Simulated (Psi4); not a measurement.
**TPSSh/def2-SVP run of GeSiNH7 (SMILES [SiH3][NH][GeH3])**

Aim: the vertical ionisation energy of GeSiNH7 at TPSSh/def2-SVP, from 2 runs. 

The results are computed with Psi4 1.11.

### 1 The structure to begin with

GeSiNH7: 10 atoms, total charge 0, spin state singlet. SMILES: `[SiH3][NH][GeH3]`. The shape is that of a PBE0-D4/def2-TZVP optimisation.

Bond lengths: Si1–N2 1.718 Å, N2–Ge3 1.839 Å, Si1–H4 1.486 Å, Si1–H5 1.489 Å, Si1–H6 1.492 Å, N2–H7 1.009 Å, Ge3–H8 1.534 Å, Ge3–H9 1.543 Å, Ge3–H10 1.538 Å. Some angles: Si1–N2–Ge3 127.5°, Si1–N2–H7 117.0°, Ge3–N2–H7 114.2°, N2–Si1–H4 107.3°, N2–Si1–H5 110.3°, N2–Si1–H6 114.2°, N2–Ge3–H8 106.7°, N2–Ge3–H9 111.7°, N2–Ge3–H10 108.4°, H4–Si1–H5 110.0°.

### 2 A single-point energy at TPSSh/def2-SVP

job.py reads:

```python
import psi4

psi4.set_memory(1600000000)
psi4.set_num_threads(1)
psi4.core.set_output_file('geh7nsi.out', False)

molecule = psi4.geometry("""
0 1
Si    -2.16713792     0.98681498    -1.78692502
N      0.87191963     0.60301161    -0.70997011
Ge     1.92770962    -1.27707692     2.01482599
H     -3.63526615    -1.26328191    -0.96924053
H     -2.19246025     1.18523623    -4.59297935
H     -3.46859230     3.28018661    -0.78631504
H      2.19038155     1.80072002    -1.39178329
H     -0.03571582    -3.37769648     2.38559026
H      2.11630429     0.34090659     4.43254160
H      4.55008256    -2.37576368     1.40954672
units au
symmetry c1
""")

psi4.set_options({
    'basis': 'def2-SVP',
    'reference': 'rks',
    'puream': True,
    'e_convergence': 1e-09,
    'd_convergence': 1e-08,
    'scf_type': 'pk',
    'dft_radial_points': 99,
    'dft_spherical_points': 590,
})

e_tot = psi4.energy("tpssh")
print(f'tpssh energy: {e_tot:.10f} Eh')
```

Command:

```
$ python job.py
```

geh7nsi.out:

```text
[...]
  Running in c1 symmetry.
[...]
  Nuclear repulsion =  261.251374898150004
[...]
  Multiplicity = 1
[...]
  Nalpha       = 30
  Nbeta        = 30
[...]
    Number of basis functions: 99
[...]
   @RKS iter   1: -2423.52795932804884   -1.82432e+00   2.50854e-02 ADIIS/DIIS
[...]
   @RKS iter  11: -2425.07418437554816   -8.64020e-12   4.87624e-09 DIIS
[...]
    Orbital Energies [Eh]
    ---------------------
    Doubly Occupied:
       1A   -398.433357     2A    -65.983534     3A    -49.572239
       4A    -44.077489     5A    -44.077133     6A    -44.076860
       7A    -14.241691     8A     -6.157636     9A     -5.223095
      10A     -4.326884    11A     -4.325269    12A     -4.324584
      13A     -3.575204    14A     -3.574026    15A     -3.573477
      16A     -1.162909    17A     -1.160307    18A     -1.159325
      19A     -1.157576    20A     -1.157296    21A     -0.806071
      22A     -0.544404    23A     -0.517215    24A     -0.423207
      25A     -0.361259    26A     -0.352731    27A     -0.333737
      28A     -0.326868    29A     -0.320329    30A     -0.238035
[...]
  @RKS Final Energy: -2425.07418437554816
   => Energetics <=
    Nuclear Repulsion Energy =            261.2513748981500044
    One-Electron Energy =               -3894.4316943500684829
    Two-Electron Energy =                1306.9403512352710095
    DFT Exchange-Correlation Energy =     -98.8342161589008441
    Empirical Dispersion Energy =           0.0000000000000000
    VV10 Nonlocal Energy =                  0.0000000000000000
    Total Energy =                      -2425.0741843755481568
[...]
 Multipole Moments:
 ------------------------------------------------------------------------------------
     Multipole            Electronic (a.u.)      Nuclear  (a.u.)        Total (a.u.)
 ------------------------------------------------------------------------------------
 L = 1.  Multiply by 2.5417464519 to convert [e a0] to [Debye]
 Dipole X            :          9.0896192           -8.6995918            0.3900274
 Dipole Y            :         -5.3335557            5.4359043            0.1023486
 Dipole Z            :          8.7438355           -8.6967099            0.0471256
 Magnitude           :                                                    0.4059771
[...]
```

On the terminal:

```text
tpssh energy: -2425.0741843755 Eh
```

Wall time 80 s (1 thread of Intel Xeon Platinum 8259CL at 2.50GHz (Skylake/Cascade Lake), shared host); peak memory 0.81 GiB.

### 3 The doublet cation: energy and forces at UTPSSh/def2-SVP

geh7nsi.inp reads:

```
memory 1.6 GB

molecule {
  1 2
  Si    -1.146800     0.522200    -0.945600
  N      0.461400     0.319100    -0.375700
  Ge     1.020100    -0.675800     1.066200
  H     -1.923700    -0.668500    -0.512900
  H     -1.160200     0.627200    -2.430500
  H     -1.835500     1.735800    -0.416100
  H      1.159100     0.952900    -0.736500
  H     -0.018900    -1.787400     1.262400
  H      1.119900     0.180400     2.345600
  H      2.407800    -1.257200     0.745900
  symmetry c1
}

set {
  basis                def2-SVP
  reference            uks
  puream               true
  e_convergence        1e-09
  d_convergence        1e-08
  scf_type             pk
  dft_radial_points    99
  dft_spherical_points 590
  maxiter              100
}

E, wfn = gradient('tpssh', return_wfn=True)
oeprop(wfn, 'DIPOLE', 'MULLIKEN_CHARGES', 'QUADRUPOLE')
print_variables()
```

Command:

```
$ psi4 geh7nsi.inp geh7nsi.out -n 1
```

geh7nsi.out:

```text
[...]
  Running in c1 symmetry.
[...]
  Nuclear repulsion =  261.251374790645684
[...]
  Multiplicity = 2
[...]
  Nalpha       = 30
  Nbeta        = 29
[...]
    Number of basis functions: 99
[...]
   @UKS iter   1: -2423.32500437139151   -1.62137e+00   2.46002e-02 DIIS/ADIIS
[...]
   @UKS iter  15: -2424.74041836318793   -3.63798e-12   4.79676e-09 DIIS
[...]
   @S^2 Observed:                7.579105325E-01
[...]
  @UKS Final Energy: -2424.74041836318793
   => Energetics <=
    Nuclear Repulsion Energy =            261.2513747906456842
    One-Electron Energy =               -3881.0932852580799590
    Two-Electron Energy =                1293.6505882629985535
    DFT Exchange-Correlation Energy =     -98.5490961587522065
    Empirical Dispersion Energy =           0.0000000000000000
    VV10 Nonlocal Energy =                  0.0000000000000000
    Total Energy =                      -2424.7404183631879278
[...]
  -Total Gradient:
     Atom            X                  Y                   Z
    ------   -----------------  -----------------  -----------------
       1        0.056912303747     0.011981823736     0.025737063538
       2       -0.013460472916    -0.013030626832    -0.007796434102
       3       -0.012954684036     0.038729398697    -0.030734547154
       4       -0.004504146997    -0.001940935462    -0.002150700904
       5       -0.006377463367    -0.002295499582    -0.000700386836
       6       -0.007851374674    -0.005494023808    -0.004902213694
       7       -0.014756956613    -0.010972402573     0.009787582806
       8        0.000791488875    -0.004629059879     0.002750965867
       9        0.001338348819    -0.007264919989     0.004559461888
      10        0.000855227149    -0.005071545509     0.003429649418
[...]
 Multipole Moments:
 ------------------------------------------------------------------------------------
     Multipole            Electronic (a.u.)      Nuclear  (a.u.)        Total (a.u.)
 ------------------------------------------------------------------------------------
 L = 1.  Multiply by 2.5417464519 to convert [e a0] to [Debye]
 Dipole X            :          8.4702535           -8.6995918           -0.2293383
 Dipole Y            :         -4.5286294            5.4359043            0.9072748
 Dipole Z            :          7.9371926           -8.6967100           -0.7595174
 Magnitude           :                                                    1.2052428
 L = 2.  Multiply by 1.3450342976 to convert [e a0^2] to [Debye ang]
 Quadrupole XX       :       -249.8032654          228.4964001          -21.3068652
 Quadrupole XY       :        104.8903460         -106.9122773           -2.0219313
[...]
```

Wall time 3.2 min (1 thread of Intel Xeon Platinum 8259CL at 2.50GHz (Skylake/Cascade Lake), shared host); peak memory 0.81 GiB.

### 4 Outcome

At TPSSh/def2-SVP:

| quantity | value |
| --- | --- |
| singlet GeSiNH7: total energy | -2425.07418 Eh |
| singlet GeSiNH7: dipole moment | 1.03 D |
| singlet GeSiNH7: HOMO energy | -6.48 eV |
| singlet GeSiNH7: LUMO energy | 0.08 eV |
| singlet GeSiNH7: HOMO–LUMO gap | 6.56 eV |
| doublet cation: total energy | -2424.74042 Eh |
| doublet cation: HOMO energy (highest over α and β) | -13.97 eV |
| doublet cation: LUMO energy (lowest over α and β) | -11.62 eV |
| doublet cation: ⟨S²⟩ | 0.758 |
| doublet cation: largest force on an atom | 3.270 eV/Å |
| vertical ionisation energy (to the doublet cation) | 9.082 eV |

In words: Removing an electron at fixed nuclei costs 9.08 eV (876 kJ/mol). The negative HOMO energy of the first species, 6.48 eV, lies 2.60 eV below that difference. Mulliken charges (doublet cation) run from -0.32 on N2 to +0.45 on Si1; they depend strongly on the basis.
